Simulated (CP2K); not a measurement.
# One shape, several levels: singlet CH2F3Si+

Wanted: a comparison of 3 runs (B3LYP/6-31G*, PM3, GFN2-xTB) of singlet CH2F3Si+. 

The calculation is run with CP2K 2026.2.

## 1. Starting point

The species is CH2F3Si+ (7 atoms), meant as a singlet with charge +1. SMILES of the parent species: `[CH2][Si](F)(F)F`. The shape is that of a PBE0-D4/def2-TZVP optimisation. That shape belongs to the parent species and isn't relaxed for this state.

Bond lengths: C1–Si2 1.812 Å, Si2–F3 1.577 Å, Si2–F4 1.578 Å, Si2–F5 1.577 Å, C1–H6 1.084 Å, C1–H7 1.084 Å. Angles: C1–Si2–F3 111.1°, C1–Si2–F4 112.7°, C1–Si2–F5 111.2°, F3–Si2–F4 106.8°, F3–Si2–F5 108.2°, F4–Si2–F5 106.7°, Si2–C1–H6 122.2°, Si2–C1–H7 122.2°, H6–C1–H7 115.6°.

## 2. The energy at B3LYP/6-31G(d) (spherical functions) (run 1)

File mol.inp:

```
&FORCE_EVAL
  METHOD QUICKSTEP
  &DFT
    BASIS_SET_FILE_NAME ./6_31gs.basis
    POTENTIAL_FILE_NAME POTENTIAL
    CHARGE 1
    # Quickstep
    &QS
      METHOD GAPW
      EPS_DEFAULT 1.0E-10
    &END
    # real-space grids
    &MGRID
      CUTOFF 280
      REL_CUTOFF 50
      NGRIDS 4
    &END
    &POISSON
      PERIODIC NONE
      POISSON_SOLVER MULTIPOLE
    &END
    &SCF
      SCF_GUESS ATOMIC
      EPS_SCF 1.0E-07
      MAX_SCF 150
      ADDED_MOS 10
      &DIAGONALIZATION
        ALGORITHM STANDARD
      &END
      &MIXING
        METHOD DIRECT_P_MIXING
        ALPHA 0.4
      &END
    &END
    # functional
    &XC
      &XC_FUNCTIONAL
        &HYB_GGA_XC_B3LYP
        &END
      &END
      &HF
        FRACTION 0.2
        &SCREENING
          EPS_SCHWARZ 1.0E-10
        &END
        &MEMORY
          MAX_MEMORY 1050
        &END
      &END
    &END
    # extra output
    &PRINT
      &MOMENTS
        PERIODIC F
        REFERENCE COM
        MAX_MOMENT 1
      &END
      &MO ON
        ENERGIES T
        OCCUPATION_NUMBERS T
        NDIGITS 6
        &EACH
          QS_SCF 0
        &END
        ADD_LAST NUMERIC
      &END
      &LOWDIN ON
      &END
      &HIRSHFELD OFF
      &END
    &END
  &END
  &SUBSYS
    &CELL
      ABC 10.6 9.5 10.7
      PERIODIC NONE
    &END
    &COORD
      C      4.515300     5.762600     6.188550
      Si     5.650000     5.100000     4.941550
      F      5.216500     5.539400     3.490850
      F      5.702500     3.522900     4.943950
      F      7.124000     5.602200     5.188450
      H      3.476000     5.977100     5.967250
      H      4.826700     5.954000     7.209150
    &END
    &KIND C
      BASIS_SET 6-31Gs
      POTENTIAL ALL
      LEBEDEV_GRID 194
      RADIAL_GRID 100
    &END
    &KIND Si
      BASIS_SET 6-31Gs
      POTENTIAL ALL
      LEBEDEV_GRID 194
      RADIAL_GRID 100
    &END
    &KIND F
      BASIS_SET 6-31Gs
      POTENTIAL ALL
      LEBEDEV_GRID 194
      RADIAL_GRID 100
    &END
    &KIND H
      BASIS_SET 6-31Gs
      POTENTIAL ALL
      LEBEDEV_GRID 194
      RADIAL_GRID 100
    &END
  &END
&END

&GLOBAL
  PROJECT mol
  RUN_TYPE ENERGY
  PRINT_LEVEL MEDIUM
&END
```

Command:

```sh
$ OMP_NUM_THREADS=1 cp2k.psmp mol.inp > mol.out
```

Standard output:

```text
CP2K| version string:                                       CP2K version 2026.2
[...]
 GLOBAL| Method name                                                        CP2K
[...]
 GLOBAL| Run type                                                         ENERGY
[...]
 DFT| Spin restricted Kohn-Sham (RKS) calculation                            RKS
 DFT| Multiplicity                                                             1
[...]
 DFT| Charge                                                                   1
[...]
 FUNCTIONAL| HYB_GGA_XC_B3LYP:
[...]
 QS| Method:                                                                GAPW
[...]
 QS| Density cutoff [a.u.]:                                                140.0
[...]
 QS| Relative density cutoff [a.u.]:                                        25.0
[...]
                             - Atoms:                                          7
[...]
                             - Spherical basis functions:                     78
[...]
 Number of electrons:                                                         48
[...]
     1 P_Mix/Diag. 0.40E+00    4.5     0.52082165      -621.3743482082 -6.21E+02
[...]
    16 DIIS/Diag.  0.88E-07    1.4     0.00000003      -628.0691919054  0.00E+00
  *** SCF run converged in    16 steps ***
[...]
  Overlap energy of the core charge distribution:               0.00000223868055
  Self energy of the core charge distribution:               -471.28427083591214
  Core Hamiltonian energy:                                   -182.30301988574749
  Hartree energy:                                             106.65406176541694
  Exchange-correlation energy:                                -15.26086235293161
  Hartree-Fock Exchange energy:                               -11.26003399386861
[...]
                     Mulliken Population Analysis
 #  Atom  Element  Kind  Atomic population                           Net charge
       1     C        1          6.149777                             -0.149777
       2     Si       2         12.665285                              1.334715
       3     F        3          9.304391                             -0.304391
       4     F        3          9.285106                             -0.285106
       5     F        3          9.302383                             -0.302383
       6     H        4          0.646244                              0.353756
       7     H        4          0.646814                              0.353186
 # Total charge                             48.000000                  1.000000
[...]
 ENERGY| Total FORCE_EVAL ( QS ) energy [hartree]           -628.069191905369053
[...]
```

Wall time 27 s (1 thread of Intel Xeon 6975P-C (Granite Rapids), shared host); peak memory 0.64 GiB.

## 3. The energy at PM3 (run 2)

File mol.inp:

```
&GLOBAL
    PROJECT mol
    RUN_TYPE ENERGY
    PRINT_LEVEL MEDIUM
&END

&FORCE_EVAL
    METHOD QUICKSTEP
    &DFT
        CHARGE 1
        &QS
            METHOD PM3
            EPS_DEFAULT 1.0E-10
            &SE
                &COULOMB
                    CUTOFF [angstrom] 50
                    RC_RANGE [angstrom] 0
                &END
                &EXCHANGE
                    CUTOFF [angstrom] 50
                    RC_RANGE [angstrom] 0
                &END
            &END
        &END
        &POISSON
            PERIODIC NONE
            POISSON_SOLVER ANALYTIC
        &END
        &SCF
            SCF_GUESS ATOMIC
            EPS_SCF 1.0E-07
            MAX_SCF 100
            &DIAGONALIZATION
                ALGORITHM STANDARD
            &END
            &MIXING
                METHOD DIRECT_P_MIXING
                ALPHA 0.4
            &END
        &END
        &PRINT
            &MOMENTS
                PERIODIC F
                REFERENCE COM
                MAX_MOMENT 1
            &END
            &MO ON
                ENERGIES T
                OCCUPATION_NUMBERS T
                NDIGITS 6
                &EACH
                    QS_SCF 0
                &END
                ADD_LAST NUMERIC
            &END
            &HIRSHFELD OFF
            &END
        &END
    &END
    &SUBSYS
        &CELL
            ABC 15.6 14.5 15.7
            PERIODIC NONE
        &END
        &COORD
            C     -0.691800     0.401700     0.763500
            Si     0.442900    -0.260900    -0.483500
            F      0.009400     0.178500    -1.934200
            F      0.495400    -1.838000    -0.481100
            F      1.916900     0.241300    -0.236600
            H     -1.731100     0.616200     0.542200
            H     -0.380400     0.593100     1.784100
        &END
        &TOPOLOGY
            &CENTER_COORDINATES
            &END
        &END
    &END
&END
```

Command:

```sh
$ OMP_NUM_THREADS=1 cp2k.psmp -i mol.inp -o mol.out
```

Standard output:

```text
CP2K| version string:                                       CP2K version 2026.2
[...]
 GLOBAL| Method name                                                        CP2K
[...]
 GLOBAL| Run type                                                         ENERGY
[...]
                             - Atoms:                                          7
[...]
                             - Spherical basis functions:                     22
[...]
 Number of electrons:                                                         30
[...]
     1 P_Mix/Diag. 0.40E+00    0.0     0.80268776       -52.1095465093 -5.21E+01
[...]
    21 DIIS/Diag.  0.77E-07    0.0     0.00000010       -56.5329163264 -2.84E-14
  *** SCF run converged in    21 steps ***
  Core-core repulsion energy [eV]:                           1979.30344332681511
  Core Hamiltonian energy [eV]:                             -2638.63152651782184
  Two-electron integral energy [eV]:                        -1758.02160699333740
  Electronic energy [eV]:                                   -3517.64233001449020
  Total energy [eV]:                                        -1538.33888668767531
  Atomic reference energy [eV]:                              1536.80316242513527
  Heat of formation [kcal/mol]:                               -35.41464561880770
[...]
 SE_DIPOLE| Moment [Debye]          5.60269027      -3.21626214      -6.16487908
 SE_DIPOLE| Derivative [a.u.]       0.00000000       0.00000000       0.00000000
 ENERGY| Total FORCE_EVAL ( QS ) energy [hartree]            -56.532916326378924
[...]
```

Wall time 0.89 s (1 thread of Intel Xeon 6975P-C (Granite Rapids), shared host); peak memory 0.19 GiB.

## 4. The energy at GFN2-xTB (run 3)

File molecule.xyz:

```xyz
7

C     -0.691800     0.401700     0.763500
Si     0.442900    -0.260900    -0.483500
F      0.009400     0.178500    -1.934200
F      0.495400    -1.838000    -0.481100
F      1.916900     0.241300    -0.236600
H     -1.731100     0.616200     0.542200
H     -0.380400     0.593100     1.784100
```

File molecule.inp:

```
&GLOBAL
    PROJECT molecule
    RUN_TYPE ENERGY
    PRINT_LEVEL MEDIUM
&END GLOBAL

&FORCE_EVAL
    METHOD QS
    &DFT
        CHARGE 1
        MULTIPLICITY 1
        &QS
            METHOD XTB
            EPS_DEFAULT 1.0E-10
            &XTB
                GFN_TYPE TBLITE
                &TBLITE
                    METHOD GFN2
                &END TBLITE
                CHECK_ATOMIC_CHARGES F
            &END XTB
        &END QS
        &POISSON
            PERIODIC NONE
            POISSON_SOLVER ANALYTIC
        &END POISSON
        &SCF
            SCF_GUESS ATOMIC
            EPS_SCF 1.0E-06
            MAX_SCF 150
            ADDED_MOS 4
            &DIAGONALIZATION
                ALGORITHM STANDARD
            &END DIAGONALIZATION
            &MIXING
                METHOD DIRECT_P_MIXING
                ALPHA 0.4
            &END MIXING
        &END SCF
        &PRINT
            &MOMENTS
                PERIODIC F
                REFERENCE COM
                MAX_MOMENT 1
            &END MOMENTS
            &MO ON
                ENERGIES T
                OCCUPATION_NUMBERS T
                NDIGITS 6
                &EACH
                    QS_SCF 0
                &END EACH
                ADD_LAST NUMERIC
            &END MO
            &HIRSHFELD OFF
            &END HIRSHFELD
        &END PRINT
    &END DFT
    # structure
    &SUBSYS
        # box in angstrom
        &CELL
            ABC [angstrom] 15.6 14.5 15.7
            PERIODIC NONE
        &END CELL
        &TOPOLOGY
            COORD_FILE_NAME molecule.xyz
            COORD_FILE_FORMAT XYZ
            &CENTER_COORDINATES
            &END CENTER_COORDINATES
        &END TOPOLOGY
    &END SUBSYS
&END FORCE_EVAL
```

Command:

```sh
$ OMP_NUM_THREADS=1 cp2k.psmp -i molecule.inp -o molecule.out
```

Standard output:

```text
CP2K| version string:                                       CP2K version 2026.2
[...]
 GLOBAL| Method name                                                        CP2K
[...]
 GLOBAL| Run type                                                         ENERGY
[...]
                             - Atoms:                                          7
[...]
                             - Spherical basis functions:                     27
[...]
 Number of electrons:                                                         30
[...]
  *** SCF run converged in    35 steps ***
[...]
  Fermi energy:                                                -0.73857662746814
[...]
 TB_DIPOLE| Moment [Debye]         -4.63895327       2.53811858       5.12579964
 TB_DIPOLE| Derivative [a.u.]       0.00000000       0.00000000       0.00000000
[...]
 ENERGY| Total FORCE_EVAL ( QS ) energy [hartree]            -18.613705275491373
[...]
```

Wall time 0.99 s (1 thread of Intel Xeon 6975P-C (Granite Rapids), shared host); peak memory 0.19 GiB.

## 5. The series

```csv
run,level,scheme,iteration cap,energy (Eh),HOMO energy (eV),LUMO energy (eV),HOMO–LUMO gap (eV),wall time
1,B3LYP/6-31G* (spherical functions),GAPW,150,-628.069192,-16.94,-13.53,3.41,27 s
2,PM3,–,100,-56.532916,-18.57,–,–,0.89 s
3,GFN2-xTB,–,150,-18.613705,-20.35,-19.85,0.51,0.99 s
```

## 6. Outcome

| quantity | value |
| --- | --- |
| run 3: total energy | -18.61371 Eh |
| run 3: HOMO energy | -20.35 eV |
| run 3: LUMO energy | -19.85 eV |
| run 3: HOMO–LUMO gap | 0.51 eV |
| run 3: dispersion energy | -7.41 kJ/mol |

**Reading.** Force-field and semi-empirical energies have zeros of their own, so their totals don't compare. All runs together took 29 s, the longest 27 s.
